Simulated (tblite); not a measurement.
**GFN1-xTB run of CH4BNZn (SMILES [ZnH][CH]1BN1)**

What is the vertical singlet–triplet gap of CH4BNZn at GFN1-xTB? 

Program for the calculation: tblite 0.8.0.

31 further runs of the same task are left out: 31 set aside as unsound or not needed.

## 1. The molecule

CH4BNZn has 8 atoms, charge 0, and is taken as a singlet. SMILES: `[ZnH][CH]1BN1`. The shape comes from GFN2-xTB, which is rough for such elements, and wasn't checked as a minimum.

Bond lengths: Zn1–C2 1.960 Å, C2–B3 1.520 Å, C2–N4 1.522 Å, B3–N4 1.392 Å, Zn1–H5 1.522 Å, C2–H6 1.091 Å, B3–H7 1.152 Å, N4–H8 1.007 Å. Some angles: Zn1–C2–B3 114.5°, Zn1–C2–N4 89.4°, B3–C2–N4 54.5°, C2–B3–N4 62.8°, C2–N4–B3 62.7°, Zn1–C2–H6 128.7°, B3–C2–H6 116.4°, N4–C2–H6 115.2°, C2–Zn1–H5 145.5°, C2–B3–H7 155.1°.

## 2. Energy and forces at GFN1-xTB

File geom.xyz:

```xyz
8

Zn    -0.750850     1.459850    -0.849890
C     -0.003350     0.482640     0.675250
B      1.127330    -0.468800     0.320790
N     -0.152350    -0.815240    -0.105110
H     -1.322180     1.342600    -2.256210
H     -0.360180     0.448480     1.705270
H      2.208710    -0.864700     0.352590
H     -0.747140    -1.584830     0.157310
```

File script.py:

```python
import json
import numpy as np
from ase.io import read
from tblite.ase import TBLite
from ase.units import Hartree
from ase.units import Debye

system = read("geom.xyz")
start = system.get_positions()

system.calc = TBLite(method="GFN1-xTB", accuracy=0.1, spin_polarization=1.0)
print(f"Potential energy: {system.get_potential_energy() / Hartree:.6f} Eh")
print(f"Dipole: {np.linalg.norm(system.get_dipole_moment()) / Debye:.4f} D")
for a, q in zip(system, system.get_charges()):
    print(f"{a.symbol}{a.index + 1} {q:+.4f}")
print("Forces (eV/angstrom):")
for a, F in zip(system, system.get_forces()):
    print(f"{a.symbol:<2} {F[0]:11.6f} {F[1]:11.6f} {F[2]:11.6f}")
json.dump(dict(energy=system.get_potential_energy(), forces=system.get_forces().tolist(), dipole=system.get_dipole_moment().tolist(), charges=system.get_charges().tolist(),
               symbols=system.get_chemical_symbols(), start=start.tolist(), final=system.positions.tolist()), open("results.json", "w"))
```

The run is started by

```bash
$ python script.py
```

What it wrote:

```text
------------------------------------------------------------
  cycle        total energy    energy error   density error
------------------------------------------------------------
      1     -9.535071111794  -9.6497358E+00   4.6748730E-01
      2     -9.591660637184  -5.6589525E-02   2.5904853E-01
      3     -9.592644231099  -9.8359392E-04   6.7542210E-02
      4     -9.592738926845  -9.4695746E-05   5.9718667E-03
      5     -9.592773571484  -3.4644639E-05   1.5446477E-03
      6     -9.592776008574  -2.4370900E-06   5.5030427E-04
      7     -9.592776260857  -2.5228253E-07   3.8421263E-05
      8     -9.592776262327  -1.4704149E-09   8.0549571E-06
      9     -9.592776262466  -1.3942980E-10   1.8952391E-06
------------------------------------------------------------

 total:                                   0.009 sec
Potential energy: -9.592776 Eh
Dipole: 2.2667 D
Zn1 +0.2641
C2 -0.1381
B3 +0.2661
N4 -0.4123
H5 -0.1441
H6 +0.0174
H7 -0.0654
H8 +0.2122
Forces (eV/angstrom):
Zn   -0.124688    0.507969   -0.098799
C     0.357890   -0.041065    0.288317
B    -0.270394    0.350445    0.282591
N    -0.200478   -0.627766   -0.367894
H    -0.098418   -0.050131   -0.299691
H    -0.020975   -0.139037    0.074201
H     0.334008   -0.139418   -0.046384
H     0.023054    0.139004    0.167658
```

Run time: 1.9 s. Hardware: 1 thread of Intel Xeon at 2.50GHz (Skylake/Cascade Lake), shared host; peak memory 0.091 GiB.

## 3. The triplet at the same level

File input.xyz:

```xyz
8

Zn    -0.750850     1.459850    -0.849890
C     -0.003350     0.482640     0.675250
B      1.127330    -0.468800     0.320790
N     -0.152350    -0.815240    -0.105110
H     -1.322180     1.342600    -2.256210
H     -0.360180     0.448480     1.705270
H      2.208710    -0.864700     0.352590
H     -0.747140    -1.584830     0.157310
```

File xtb_job.py:

```python
"""GFN1-xTB energy and gradient"""
import json
import numpy as np
from tblite.interface import Calculator
from tblite.interface import symbols_to_numbers

symbols = list(map(str, np.loadtxt("input.xyz", skiprows=2, usecols=0, dtype=str, ndmin=1)))
numbers = np.array(symbols_to_numbers(symbols))
positions = np.loadtxt("input.xyz", skiprows=2, usecols=(1, 2, 3), ndmin=2) / 0.52917721

calc = Calculator("GFN1-xTB", numbers, positions, charge=0, uhf=2)
calc.set("verbosity", 0)
calc.set("accuracy", 0.1)
calc.add("spin-polarization", 1.0)
wfn = calc.singlepoint()

print(f"Total energy: {wfn.get('energy') * 2625.4996:.8f} kJ/mol")
eps = np.atleast_2d(wfn.get("orbital-energies")) * 27.211386
occ = np.atleast_2d(wfn.get("orbital-occupations"))
filled = occ.sum(axis=0) if eps.shape[0] == 1 else occ[0]
homo = np.nonzero(filled > 0.5)[0].max()
print("  MO   occupation   energy/eV")
for i in range(max(0, homo - 4), min(eps.shape[1], homo + 5)):
    print(f"{i + 1:4d} {filled[i]:10.4f} {eps[0, i]:12.4f}")
mu = wfn.get("dipole") * 2.541746
print(f"Dipole moment: {np.linalg.norm(mu):.4f} D, components " + " ".join(f"{c:.4f}" for c in mu))
q = wfn.get("charges")
g = wfn.get("gradient")
print("atom     charge      dE/dx        dE/dy        dE/dz   (Eh/bohr)")
for i, s in enumerate(symbols):
    print(f"{s:<2}{i + 1:<3} {q[i]:9.4f} {g[i, 0]:12.7f} {g[i, 1]:12.7f} {g[i, 2]:12.7f}")
print(f"gradient norm {np.linalg.norm(g):.6f} Eh/bohr")
out = {k: np.asarray(wfn.get(k)).tolist() for k in ("energy", "gradient", "charges", "dipole", "orbital-energies", "orbital-occupations")}
out.update(symbols=symbols, positions=(positions * 0.529177210903).tolist())
json.dump(out, open("results.json", "w"))
```

The run is started by

```bash
$ python xtb_job.py
```

What it wrote:

```text
Total energy: -24824.60863469 kJ/mol
  MO   occupation   energy/eV
   6     1.0000     -12.6203
   7     1.0000     -12.3960
   8     1.0000     -11.8838
   9     1.0000     -10.5369
  10     1.0000      -6.2953
  11     0.0000      -5.5256
  12     0.0000      -4.0211
  13     0.0000      -2.7312
  14     0.0000      -2.2769
Dipole moment: 2.4474 D, components -1.1224 -0.8332 2.0090
atom     charge      dE/dx        dE/dy        dE/dz   (Eh/bohr)
Zn1      0.2203    0.0187259   -0.0322847    0.0047465
C 2     -0.0293   -0.0278298    0.0720726   -0.0199673
B 3      0.1031   -0.0673753   -0.0210641   -0.0118621
N 4     -0.3360    0.0646359   -0.0176842    0.0072766
H 5     -0.1250   -0.0011880    0.0062640    0.0199113
H 6      0.0219    0.0147764   -0.0067046    0.0102143
H 7     -0.0627   -0.0055480   -0.0003141    0.0012448
H 8      0.2078    0.0038029   -0.0002849   -0.0115641
gradient norm 0.135779 Eh/bohr
```

Wall time 0.41 s (1 thread of Intel Xeon at 2.50GHz (Skylake/Cascade Lake), shared host).

## 4. Results

Level: GFN1-xTB.

| quantity | value |
| --- | --- |
| singlet: total energy | -9.59278 Eh |
| singlet: dipole moment | 2.27 D |
| singlet: largest force on an atom | 0.755 eV/Å |
| triplet: total energy | -9.45519 Eh |
| triplet: dipole moment | 2.45 D |
| triplet: HOMO energy (as the program lists it) | -6.30 eV |
| triplet: LUMO energy (as the program lists it) | -5.53 eV |
| triplet: largest force on an atom | 4.103 eV/Å |
| vertical energy of the triplet above the singlet | 3.744 eV |

In words: At this shape the triplet lies 3.74 eV (86 kcal/mol) above the singlet. The largest force (singlet) is 0.75 eV/Å: the shape isn't a stationary point for this species at this level.
